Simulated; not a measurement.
# Cd3SeS2: a closer look at a trial structure, part 2 of 4

The task, for Cd3SeS2: compute bands, density of states and charges, tighten the relaxation and test it by its phonons.

DFT PBE, scalar-relativistic, plane waves, PAW.

## 4. A look at that input

This run ends as converged. Convergence says nothing about whether the input makes sense.

Fixed occupations are right only where a gap separates filled from empty bands at every k-point. This system has one (0.71 eV on the mesh), so they are sound here.

The occupations need no remedy; a run with other occupations serves as a check.

```csv
run,ending,energy change,pressure (GPa),gap (eV),force (eV/Å),cycles,time
step 2,converged,0,0.0,0.71,0.00,7,1.9 min
altered,converged,0.0 meV/atom (σ→0),0.0,0.71,0.00,7,9.3 s
```


(Part 2 of 4 ends here.)

Run times: 6 of the runs behind this (2 unconverged or failed) lasted 18 s to 77 min of wall time each (median 2.5 min), on 4 threads of Arm Neoverse N1. The hosts were shared with other jobs. The program was a development build.
